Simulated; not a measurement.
# LuRh2Si2: the cost of one run

Program: an electronic-structure code. Level of theory: DFT r²SCAN, scalar-relativistic, plane waves, PAW (the target; the first runs use scalar-relativistic PBE). These are calculated values, not measurements.

**1. The starting structure**

Symmetry: I4/mmm, No. 139, tetragonal system. Conventional cell: a = 4.005 Å, b = 4.005 Å, c = 9.830 Å, α = 90.00°, β = 90.00°, γ = 90.00°. Lu (site symmetry 4/mmm) is surrounded by 10 Si at 3.14 to 3.56 Å and 8 Rh at 3.17 Å. Si (site symmetry 4mm) has 4 Rh at 2.29 Å and 1 Si at 2.71 Å and 4 Lu at 3.14 Å as nearest neighbours. Rh (site symmetry -4m2) is surrounded by 4 Si at 2.29 Å.

Structure file:

```xyz
5
Lattice="-2.0025 2.0025 4.9150 2.0025 -2.0025 4.9150 2.0025 2.0025 -4.9150" Properties=species:S:1:pos:R:3 pbc="T T T"
Lu    0.0000    0.0000    0.0000
Si    0.0000    0.0000    3.5585
Si    0.0000    0.0000    6.2715
Rh    0.0000    2.0025    2.4575
Rh    2.0025    0.0000    2.4575
```

**2. Relaxing cell and atoms (PBE, 8×8×8 mesh)**

input.yaml reads:

```yaml
crystal:
  lattice:
    - [-2.0025, 2.0025, 4.915]
    - [2.0025, -2.0025, 4.915]
    - [2.0025, 2.0025, -4.915]
  atoms:
    - { symbol: Lu, position: [0.0, 0.0, 0.0] }
    - { symbol: Si, position: [0.362, 0.362, 0.0] }
    - { symbol: Si, position: [0.638, 0.638, 0.0] }
    - { symbol: Rh, position: [0.75, 0.25, 0.5] }
    - { symbol: Rh, position: [0.25, 0.75, 0.5] }
basis:
  ecutwfc: 420
  ecutrho_ratio: 4
kpoints:
  mp_grid: { grid: [8, 8, 8] }
hamiltonian:
  xc: pbe
scf:
  occupations: { method: gaussian, width: 0.05 }
output:
  forces: true
  stress: true
  eigenvalues: true
relax:
  f_tol: 0.03
  max_steps: 60
  cell: { stress_tol: 0.3 }
```

Run with:

```sh
$ dft run input.yaml --threads 2 --pin off --max-ram 5120MiB --backend cpu --events-out ev --progress --plain --runs-dir out
```

**Question.** How long does this run take on 2 threads of AMD EPYC 9R45 (Zen 5), shared host, and how much memory does it need?

About 12 s, with a peak of 0.59 GiB.
